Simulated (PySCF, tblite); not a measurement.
# C₄H₈BrClGa−: geometry, infrared bands and NMR shifts

Aim: predict the infrared bands and NMR shifts of C₄H₈BrClGa− (`C=C[C@@H](C)[Ga@H-]([Cl])[Br]`).

Programs: tblite 0.8.0 and PySCF 2.14.0, with density-fitted response routines of our own. Each step states its level of theory. These are calculated values for one molecule in the gas phase, unless marked as measured. Atoms count from 0, in the outputs and in this text.

## Step 1: The molecule as given

15 atoms, charge -1, multiplicity 1; geometry from: force field or distance geometry start.

Bonds of the start (Å): C0–C1 1.33, C1–C2 1.50, C2–C3 1.51, C2–Ga4 2.03, Ga4–Cl5 2.21, Ga4–Br6 2.36, C0–H7 1.09, C0–H8 1.08, C1–H9 1.10, C2–H10 1.12, C3–H11 1.12, C3–H12 1.11, C3–H13 1.11, Ga4–H14 1.60.

## Step 2: Optimising the geometry with GFN2-xTB

Job settings and geometry (Å):

```
{"job": {"kind": "relax", "xc": "GFN2-xTB", "basis": "xTB"}, "charge": -1, "multiplicity": 1}
C      1.184100     1.823200    -0.491600
C      1.138800     0.552900    -0.110300
C     -0.010500    -0.352900    -0.434300
C      0.325800    -1.804900    -0.174800
Ga    -1.650900     0.165600     0.641700
Cl    -2.655200     1.885000    -0.316500
Br    -1.011100     0.741600     2.838500
H      0.363200     2.262900    -1.053500
H      2.034700     2.444900    -0.242800
H      1.988400     0.150500     0.454500
H     -0.270800    -0.244300    -1.517900
H      0.549600    -1.970800     0.912300
H     -0.531800    -2.462500    -0.441200
H      1.214400    -2.114400    -0.771300
H     -2.673300    -1.068900     0.685300
```

The run is started by

```bash
OMP_NUM_THREADS=1 python probes_run.py task.json out
```

The driver reads the jobs from task.json and runs them one after another.

Log:

```text
step      E/eV     max force
  0    -621.43044    0.943
  1    -621.47600    0.558
  2    -621.50406    0.381
  3    -621.51300    0.316
  4    -621.52122    0.221
  5    -621.52615    0.199
  6    -621.53194    0.202
  7    -621.53656    0.269
  8    -621.54145    0.277
  9    -621.54477    0.156
 10    -621.54676    0.125
 11    -621.54831    0.116
 12    -621.55015    0.188
 13    -621.55196    0.167
 14    -621.55314    0.080
 15    -621.55377    0.072
 16    -621.55431    0.064
 17    -621.55493    0.077
 18    -621.55559    0.069
 19    -621.55630    0.088
 20    -621.55719    0.093
 21    -621.55849    0.138
 22    -621.56037    0.145
 23    -621.56273    0.113
 24    -621.56522    0.175
 25    -621.56804    0.207
 26    -621.57145    0.192
 27    -621.57457    0.150
 28    -621.57682    0.133
 29    -621.57873    0.113
 30    -621.58100    0.169
 31    -621.58341    0.222
 32    -621.58417    0.178
 33    -621.58660    0.075
 34    -621.58736    0.067
 35    -621.58838    0.091
 36    -621.58918    0.116
 37    -621.59061    0.114
 38    -621.59185    0.088
 39    -621.59302    0.083
 40    -621.59392    0.085
 41    -621.59459    0.062
 42    -621.59503    0.054
 43    -621.59539    0.052
 44    -621.59574    0.069
 45    -621.59609    0.063
 46    -621.59634    0.044
 47    -621.59653    0.036
 48    -621.59667    0.028
 49    -621.59679    0.029
 50    -621.59691    0.025
 51    -621.59703    0.026
 52    -621.59718    0.039
 53    -621.59734    0.049
 54    -621.59753    0.049
 55    -621.59774    0.039
 56    -621.59795    0.043
 57    -621.59817    0.041
 58    -621.59840    0.040
 59    -621.59867    0.049
 60    -621.59899    0.046
 61    -621.59929    0.036
 62    -621.59951    0.031
 63    -621.59966    0.029
 64    -621.59979    0.028
 65    -621.59995    0.031
 66    -621.60013    0.035
 67    -621.60031    0.032
 68    -621.60050    0.041
 69    -621.60073    0.042
 70    -621.60103    0.034
 71    -621.60135    0.034
 72    -621.60163    0.033
 73    -621.60184    0.042
 74    -621.60202    0.038
 75    -621.60221    0.037
 76    -621.60240    0.030
 77    -621.60254    0.031
 78    -621.60265    0.031
 79    -621.60276    0.025
 80    -621.60288    0.022
 81    -621.60300    0.024
 82    -621.60310    0.030
 83    -621.60316    0.026
 84    -621.60320    0.020
 85    -621.60325    0.018
 86    -621.60330    0.020
 87    -621.60337    0.022
 88    -621.60343    0.017
 89    -621.60348    0.020
 90    -621.60355    0.024
 91    -621.60365    0.033
 92    -621.60382    0.048
 93    -621.60406    0.044
 94    -621.60432    0.037
 95    -621.60455    0.037
 96    -621.60475    0.037
 97    -621.60486    0.024
 98    -621.60492    0.016
 99    -621.60496    0.016
100    -621.60500    0.025
101    -621.60505    0.027
102    -621.60511    0.021
103    -621.60517    0.020
104    -621.60524    0.031
105    -621.60532    0.035
106    -621.60540    0.028
107    -621.60546    0.017
108    -621.60550    0.019
109    -621.60556    0.027
110    -621.60566    0.045
111    -621.60584    0.053
112    -621.60605    0.042
113    -621.60616    0.016
114    -621.60620    0.013
115    -621.60622    0.013
116    -621.60625    0.017
117    -621.60630    0.018
118    -621.60636    0.021
119    -621.60642    0.024
120    -621.60647    0.023
121    -621.60652    0.020
122    -621.60659    0.015
123    -621.60662    0.010
124    -621.60663    0.007
```

The steps of the relaxation: (not every step is listed)

| step | energy from step 0 (eV) | largest force (eV/Å) |
| --- | --- | --- |
| 0 | 0.0000 | 0.9434 |
| 1 | -0.0456 | 0.5581 |
| 2 | -0.0736 | 0.3808 |
| 3 | -0.0826 | 0.3157 |
| 4 | -0.0908 | 0.2210 |
| 5 | -0.0957 | 0.1990 |
| 6 | -0.1015 | 0.2025 |
| 7 | -0.1061 | 0.2688 |
| 8 | -0.1110 | 0.2774 |
| 19 | -0.1259 | 0.0881 |
| 30 | -0.1506 | 0.1686 |
| 41 | -0.1642 | 0.0618 |
| 52 | -0.1667 | 0.0388 |
| 63 | -0.1692 | 0.0292 |
| 74 | -0.1716 | 0.0384 |
| 85 | -0.1728 | 0.0176 |
| 96 | -0.1743 | 0.0368 |
| 107 | -0.1750 | 0.0171 |
| 118 | -0.1759 | 0.0211 |
| 119 | -0.1760 | 0.0244 |
| 120 | -0.1760 | 0.0226 |
| 121 | -0.1761 | 0.0196 |
| 122 | -0.1762 | 0.0153 |
| 123 | -0.1762 | 0.0099 |
| 124 | -0.1762 | 0.0073 |

Close pairs (by a distance rule), those that changed most:

| bond | before (Å) | after (Å) | change (Å) |
| --- | --- | --- | --- |
| C2–Ga4 | 2.029 | 2.096 | +0.067 |
| Ga4–Cl5 | 2.210 | 2.148 | -0.062 |
| C3–H11 | 1.122 | 1.092 | -0.030 |
| Ga4–Br6 | 2.359 | 2.336 | -0.023 |
| C1–C2 | 1.499 | 1.478 | -0.021 |
| C3–H12 | 1.113 | 1.094 | -0.019 |
| C3–H13 | 1.114 | 1.095 | -0.019 |
| C2–C3 | 1.513 | 1.531 | +0.018 |

The final coordinates are the input of the step that follows.

## Step 3: Vibrational analysis with GFN2-xTB

Job settings and geometry (Å):

```
{"job": {"kind": "ir", "xc": "GFN2-xTB", "basis": "xTB"}, "charge": -1, "multiplicity": 1}
C      1.337730     1.755105    -0.768939
C      1.021891     0.669544    -0.072798
C     -0.028037    -0.306415    -0.433579
C      0.395938    -1.749516    -0.146226
Ga    -1.748701     0.139981     0.676990
Cl    -2.627388     2.043460     0.209242
Br    -1.183947     0.075982     2.942854
H      0.860330     1.979425    -1.711588
H      2.065593     2.471265    -0.419825
H      1.523195     0.484149     0.875516
H     -0.256740    -0.208346    -1.506991
H      0.684877    -1.863881     0.901067
H     -0.433952    -2.434970    -0.341026
H      1.243962    -2.051084    -0.769861
H     -2.859164    -0.996710     0.543252
```

Log:

```text
mode    cm-1     km/mol
  1      26.8      0.26
  2      54.9      0.34
  3      66.1      1.91
  4     102.8      5.13
  5     114.3      2.79
  6     179.0     10.93
  7     201.4      4.49
  8     209.2      2.29
  9     254.7     15.74
 10     293.2      6.30
 11     323.4     76.04
 12     393.7     42.30
 13     502.0     23.37
 14     560.0    262.14
 15     586.4    362.44
 16     667.4     31.59
 17     827.5     21.70
 18     893.6     22.68
 19     964.7     10.23
 20     991.3     11.17
 21    1017.4     20.58
 22    1075.1      2.94
 23    1126.3     46.66
 24    1200.0     11.14
 25    1276.5      2.16
 26    1316.8      0.03
 27    1406.7      5.27
 28    1427.3     30.14
 29    1460.4    484.61
 30    1501.6      7.79
 31    1514.1      2.50
 32    1677.8     70.00
 33    2831.4     79.64
 34    2921.4    136.87
 35    2949.2     46.57
 36    2970.9     18.71
 37    2983.0     78.40
 38    3064.8     43.04
 39    3082.7     99.55
```

The strongest bands and the atoms that carry them (share of the mass-weighted mode):

| cm⁻¹ | km/mol | atoms |
| --- | --- | --- |
| 323 | 76.0 | Cl5 61 %, Ga4 37 % |
| 560 | 262.1 | H14 93 % |
| 586 | 362.4 | H14 94 % |
| 1460 | 484.6 | H14 96 % |
| 2831 | 79.6 | H10 93 % |
| 2921 | 136.9 | H13 86 % |
| 2983 | 78.4 | H9 88 % |
| 3083 | 99.5 | H8 57 %, H7 33 % |

## Step 4: Nuclear shieldings: PBE0/pcSseg-1

The job, as its differences from that of step 3:

```diff
@@ -1,2 +1,2 @@
-{"job": {"kind": "ir", "xc": "GFN2-xTB", "basis": "xTB"}, "charge": -1, "multiplicity": 1}
+{"job": {"kind": "nmr", "xc": "PBE0", "basis": "pcSseg-1"}, "charge": -1, "multiplicity": 1}
 C      1.337730     1.755105    -0.768939
```

With the program's defaults for keys left out, this is: GIAO PBE0/pcSseg-1 NMR shielding, non-relativistic, gas phase.

Log:

```text
coarse grid: 61560 points
cycle   1  E = -5115.0781448005  dE = -1.325e+00  |g| = 1.228e+00  |ddm| = 3.653e+00
cycle   2  E = -5115.0331175561  dE =  4.503e-02  |g| = 1.234e+00  |ddm| = 1.442e+00
cycle   3  E = -5115.2057964169  dE = -1.727e-01  |g| = 2.071e-01  |ddm| = 8.980e-01
cycle   4  E = -5115.2109671225  dE = -5.171e-03  |g| = 4.209e-02  |ddm| = 1.781e-01
cycle   5  E = -5115.2112739702  dE = -3.068e-04  |g| = 1.297e-02  |ddm| = 4.601e-02
cycle   6  E = -5115.2113127357  dE = -3.877e-05  |g| = 4.694e-03  |ddm| = 1.462e-02
cycle   7  E = -5115.2113182090  dE = -5.473e-06  |g| = 1.046e-03  |ddm| = 5.249e-03
final grid: 125920 points
cycle   8  E = -5115.2112736750  dE =  2.248e-07  |g| = 1.593e-03  |ddm| = 3.699e-03
cycle   9  E = -5115.2112726280  dE =  1.047e-06  |g| = 2.615e-03  |ddm| = 4.029e-03
cycle  10  E = -5115.2112742921  dE = -1.664e-06  |g| = 2.410e-04  |ddm| = 2.462e-03
cycle  11  E = -5115.2112743070  dE = -1.488e-08  |g| = 2.216e-05  |ddm| = 2.280e-04
cycle  12  E = -5115.2112743071  dE = -7.640e-11  |g| = 7.754e-06  |ddm| = 2.300e-05
converged SCF energy = -5115.2112743071

GIAO shielding tensors (ppm)
atom      isotropic    diamagn.    paramagn.     s11        s22        s33       span
  0 C       85.324     253.482    -168.158    -15.903    115.596    156.279    172.182
  1 C       26.066     254.840    -228.774    -99.904     29.300    148.801    248.705
  2 C      145.820     248.098    -102.278    127.354    148.806    161.300     33.945
  3 C      166.615     246.116     -79.501    156.007    159.125    184.712     28.705
  4 Ga    1430.627    2635.046   -1204.419   1380.565   1421.796   1489.521    108.956
  5 Cl    1007.680    1149.376    -141.696    935.591   1015.262   1072.188    136.598
  6 Br    2853.293    3127.430    -274.137   2700.969   2892.984   2965.925    264.956
  7 H       27.074      32.441      -5.367     23.261     25.960     32.000      8.738
  8 H       27.388      30.297      -2.909     23.819     26.029     32.315      8.496
  9 H       25.218      32.372      -7.154     20.964     24.536     30.155      9.191
 10 H       30.168      33.264      -3.096     26.480     29.853     34.173      7.693
 11 H       30.187      30.395      -0.208     24.856     31.582     34.123      9.267
 12 H       30.351      29.976       0.375     25.446     28.952     36.655     11.209
 13 H       30.693      29.845       0.847     25.824     27.931     38.322     12.498
 14 H       26.692      27.821      -1.128     20.271     21.851     37.956     17.685
```

Wall time 80 s (1 thread of Intel Xeon at 2.70GHz, shared host); peak memory 1 GiB.

Shifts follow as δ = σ(reference) − σ, with reference shieldings (ppm) from runs at the same level and on the same kind of geometry: 1H TMS 31.72, 13C TMS 186.9, 35Cl HCl 950, 79Br HBr 2622. The references are single molecules in the gas phase. Atoms listed in one row are averaged.

| atoms | environment | σ (ppm) | δ (ppm) |
| --- | --- | --- | --- |
| C1 | alkene CH | 26.1 | 160.9 |
| C0 | terminal =CH2 carbon | 85.3 | 101.6 |
| C2 | allylic sp3 CH bonded to Ga | 145.8 | 41.1 |
| C3 | methyl carbon | 166.6 | 20.3 |
| H9 | hydrogen on an alkene CH | 25.22 | 6.50 |
| H14 | hydrogen on a Ga bonded to C, Br, Cl | 26.69 | 5.02 |
| H7 | hydrogen on a terminal =CH2 carbon | 27.07 | 4.64 |
| H8 | hydrogen on a terminal =CH2 carbon | 27.39 | 4.33 |
| H10 | hydrogen on an allylic sp3 CH bonded to Ga | 30.17 | 1.55 |
| H11, H12, H13 | hydrogen on a methyl carbon | 30.41 | 1.31 |
| Ga4 | Ga bonded to C, Br, Cl, H | 1431 | – |
| Cl5 | chlorine bonded to Ga | 1008 | -58 |
| Br6 | bromine bonded to Ga | 2853 | -231 |

Charges from the same density, by scheme (e):

| atoms | Mulliken | IAO | Hirshfeld | ESP fit |
| --- | --- | --- | --- | --- |
| C0 | -0.18 | -0.39 | -0.16 | -0.64 |
| C1 | -0.15 | -0.10 | -0.05 | 0.00 |
| C2 | -0.60 | -0.37 | -0.14 | 0.00 |
| C3 | -0.22 | -0.40 | -0.14 | -0.44 |
| Ga4 | 0.93 | 0.45 | 0.23 | 0.40 |
| Cl5 | -0.54 | -0.43 | -0.34 | -0.42 |
| Br6 | -0.61 | -0.42 | -0.35 | -0.43 |

Mayer bond orders: C0–C1 1.94, C1–C2 1.04, C2–C3 1.02, C2–Ga4 0.63, Ga4–Cl5 0.74, Ga4–Br6 0.63.

## Step 5: Summary of results

```
                                                              quantity                                   value
                             strongest single infrared mode (GFN2-xTB)                   1460 cm⁻¹, 485 km/mol
                                          zero-point energy (GFN2-xTB)                           64.4 kcal/mol
                                13C shifts against TMS (PBE0/pcSseg-1)            160.9, 101.6, 41.1, 20.3 ppm
1H shifts against TMS (PBE0/pcSseg-1, means over atoms taken as alike)  6.50, 5.02, 4.64, 4.33, 1.55, 1.31 ppm
                               35Cl shifts against HCl (PBE0/pcSseg-1)                                 -58 ppm
                               79Br shifts against HBr (PBE0/pcSseg-1)                                -231 ppm
                                      shieldings of Ga (PBE0/pcSseg-1)                          Ga4 1430.6 ppm
```

In words: Over 124 steps the energy fell by 0.176 eV; of the close pairs, C2–Ga4 changed most, 2.029 to 2.096 Å. All 39 modes are real, so the xTB geometry is a minimum. The strongest single mode, at 1460 cm⁻¹, moves mainly H14. Unscaled tight-binding wavenumbers are off by several per cent, some by more. Its intensities can rank the bands wrongly. At PBE0/pcSseg-1: The widest tensor belongs to Br6: span 265 ppm, with a paramagnetic part of -274 ppm. Spin-orbit coupling is left out, which matters for shieldings and couplings at and beside the heavy atoms.
